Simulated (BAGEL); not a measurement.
# [AlCl4]− (SMILES [Cl][Al-]([Cl])([Cl])[Cl]): B3LYP/def2-SVP (density fitting with qzvpp-jkfit)

Aim: the energy change on altering one bond length of [AlCl4]− at B3LYP/def2-SVP (density fitting with qzvpp-jkfit), from 2 runs. 

The results are computed with BAGEL 1.2.2.

6 further runs of the same task are left out: 6 that didn't finish.

**1. Starting point**

The species is [AlCl4]− (5 atoms), meant as a singlet with charge -1. SMILES: `[Cl][Al-]([Cl])([Cl])[Cl]`. The coordinates come from a PBE0-D4/def2-TZVPD relaxation.

Bond lengths: Cl1–Al2 2.155 Å, Al2–Cl3 2.155 Å, Al2–Cl4 2.155 Å, Al2–Cl5 2.155 Å. Angles: Cl1–Al2–Cl3 109.5°, Cl1–Al2–Cl4 109.5°, Cl1–Al2–Cl5 109.5°, Cl3–Al2–Cl4 109.5°, Cl3–Al2–Cl5 109.5°, Cl4–Al2–Cl5 109.5°.

**2. A single-point energy at B3LYP/def2-SVP (density fitting with qzvpp-jkfit)**

File calc.json:

```json
{ "bagel" : [

{
  "title" : "molecule",
  "basis" : "svp",
  "df_basis" : "qzvpp-jkfit",
  "angstrom" : true,
  "geometry" : [
    { "atom" : "Cl", "xyz" : [      -0.994100,      -0.096200,       1.909900 ] },
    { "atom" : "Al", "xyz" : [       0.000000,       0.000000,       0.000000 ] },
    { "atom" : "Cl", "xyz" : [       1.675400,      -1.355800,      -0.006900 ] },
    { "atom" : "Cl", "xyz" : [      -1.381400,      -0.557100,      -1.557800 ] },
    { "atom" : "Cl", "xyz" : [       0.700000,       2.009000,      -0.345200 ] }
  ]
},

{
  "title" : "ks",
  "xc_func" : "b3lyp",
  "charge" : -1
},

{
  "title" : "print",
  "file" : "orbitals.molden",
  "orbitals" : true
}

]}
```

On the command line:

```sh
$ BAGEL_NUM_THREADS=1 BAGEL calc.json > calc.out
```

The program printed:

```text
* using 1 threads per process

  ===============================================================
  ===============================================================

  *** Geometry ***

  { "atom" : "Cl", "xyz" : [     -1.878577,     -0.181792,      3.609188 ] },
  { "atom" : "Al", "xyz" : [      0.000000,      0.000000,      0.000000 ] },
  { "atom" : "Cl", "xyz" : [      3.166047,     -2.562091,     -0.013039 ] },
  { "atom" : "Cl", "xyz" : [     -2.610468,     -1.052766,     -2.943815 ] },
  { "atom" : "Cl", "xyz" : [      1.322808,      3.796460,     -0.652333 ] },

  Number of auxiliary basis functions:      640

  Since a DF basis is specified, we compute 2- and 3-index integrals:
    o Being stored without compression. Storage requirement is 0.041 GB

  Number of basis functions:       90
  Number of electrons      :       81

    * METHOD: MOLECULE                             0.38

  *** Kohn-Sham DFT ***

    * Removing 10019 points whose weight is below 1.00e-10
    * Grid points: 64511

  === Nuclear Repulsion ===
   477.7563886433

       - DIIS with orbital gradients will be used.

  === KS iteration (b3lyp / svp) ===
      0      -2053.36619590          0.13052237           0.45
      1      -2070.75723846          0.08858970           0.42
      2      -2069.21229660          0.11183991           0.42
      3      -2082.30784149          0.02277547           0.43
      4      -2082.95015315          0.00838099           0.42
      5      -2083.03396848          0.00054741           0.42
      6      -2083.03421991          0.00011385           0.42
      7      -2083.03423328          0.00000632           0.43
      8      -2083.03423334          0.00000068           0.43
      9      -2083.03423334          0.00000035           0.42
     10      -2083.03423334          0.00000005           0.41
     11      -2083.03423334          0.00000001           0.41
     12      -2083.03423334          0.00000001           0.42
    * SCF iteration converged.

    * Permanent dipole moment:
           (    0.000034,    -0.000068,    -0.000015) a.u.

    * METHOD: KS                                   5.80

    * METHOD: PRINT                                0.02

  ===============================================================
```

Wall time 6.6 s (1 thread of Arm Neoverse V1, shared host); peak memory 0.36 GiB.

**3. The distorted shape at the same level**

File input.json:

```json
{ "bagel": [

{
  "title": "molecule",
  "basis": "svp",
  "df_basis": "qzvpp-jkfit",
  "angstrom": "true",
  "geometry": [
    { "atom": "Cl", "xyz": [      -3.004578,       1.530758,       1.918180 ] },
    { "atom": "Al", "xyz": [      -2.010478,       1.626958,       0.008280 ] },
    { "atom": "Cl", "xyz": [       1.675400,      -1.355800,      -0.006900 ] },
    { "atom": "Cl", "xyz": [      -3.391878,       1.069858,      -1.549520 ] },
    { "atom": "Cl", "xyz": [      -1.310478,       3.635958,      -0.336920 ] }
  ]
},

{
  "title": "ks",
  "xc_func": "b3lyp",
  "charge": -1
},

{
  "title": "print",
  "file": "orbitals.molden",
  "orbitals": "true"
}

]}
```

On the command line:

```sh
$ BAGEL_NUM_THREADS=1 BAGEL input.json > input.out
```

The program printed:

```text
* using 1 threads per process

  ===============================================================
  ===============================================================

  *** Geometry ***

  { "atom" : "Cl", "xyz" : [     -5.677830,      2.892713,      3.624835 ] },
  { "atom" : "Al", "xyz" : [     -3.799253,      3.074505,      0.015647 ] },
  { "atom" : "Cl", "xyz" : [      3.166047,     -2.562091,     -0.013039 ] },
  { "atom" : "Cl", "xyz" : [     -6.409720,      2.021739,     -2.928168 ] },
  { "atom" : "Cl", "xyz" : [     -2.476445,      6.870965,     -0.636687 ] },

  Number of auxiliary basis functions:      640

  Since a DF basis is specified, we compute 2- and 3-index integrals:
    o Being stored without compression. Storage requirement is 0.041 GB

  Number of basis functions:       90
  Number of electrons      :       81

    * METHOD: MOLECULE                             0.38

  *** Kohn-Sham DFT ***

    * Removing 8232 points whose weight is below 1.00e-10
    * Grid points: 66298

  === Nuclear Repulsion ===
   396.5543111015

       - DIIS with orbital gradients will be used.

  === KS iteration (b3lyp / svp) ===
      0      -2038.28306122          0.11562347           0.46
      1      -1944.24309389          0.10510515           0.42
      2      -1862.48130345          0.10937993           0.43
      3      -2074.21142804          0.05077526           0.42
      4      -2018.80281341          0.08127155           0.42
      5      -2082.26730608          0.01783438           0.43
      6      -2081.74374523          0.01975405           0.42
      7      -2082.79632112          0.00727626           0.42
      8      -2082.85360345          0.00338945           0.42
      9      -2082.88725166          0.00142244           0.42
     10      -2082.38138812          0.01320549           0.42
     11      -2082.86460153          0.00409732           0.42
     12      -2082.80820191          0.00704690           0.42
     13      -2082.89651125          0.00084392           0.43
     14      -2082.89657727          0.00071346           0.43
     15      -2082.89783536          0.00015247           0.43
     16      -2082.89787220          0.00008263           0.43
     17      -2082.89788996          0.00000461           0.42
     18      -2082.89789000          0.00000201           0.42
     19      -2082.89789001          0.00000040           0.42
     20      -2082.89789001          0.00000013           0.42
     21      -2082.89789001          0.00000001           0.42
    * SCF iteration converged.

    * Permanent dipole moment:
           (    3.047089,    -2.465889,    -0.012570) a.u.

    * METHOD: KS                                   9.64

    * METHOD: PRINT                                0.02

  ===============================================================
```

It took 10 s on 1 thread of Arm Neoverse V1, shared host; peak memory 0.37 GiB.

**4. What came out**

Level: B3LYP/def2-SVP (density fitting with qzvpp-jkfit).

| quantity | value |
| --- | --- |
| first shape: total energy | -2083.03423 Eh |
| first shape: HOMO energy | -3.51 eV |
| first shape: LUMO energy | 5.54 eV |
| first shape: HOMO–LUMO gap (to an unbound level, set by the basis) | 9.05 eV |
| distorted shape: total energy | -2082.89789 Eh |
| distorted shape: HOMO energy | -1.22 eV |
| distorted shape: LUMO energy | 0.06 eV |
| distorted shape: HOMO–LUMO gap (to an unbound level, set by the basis) | 1.28 eV |
| energy change with the Al2–Cl3 bond stretched from 2.155 to 4.742 Å | 3.710 eV |

What this shows: With the Al2–Cl3 bond stretched from 2.155 to 4.742 Å the energy rises by 3.71 eV (358 kJ/mol). The first shape isn't relaxed at this level, so the change isn't measured from a minimum.
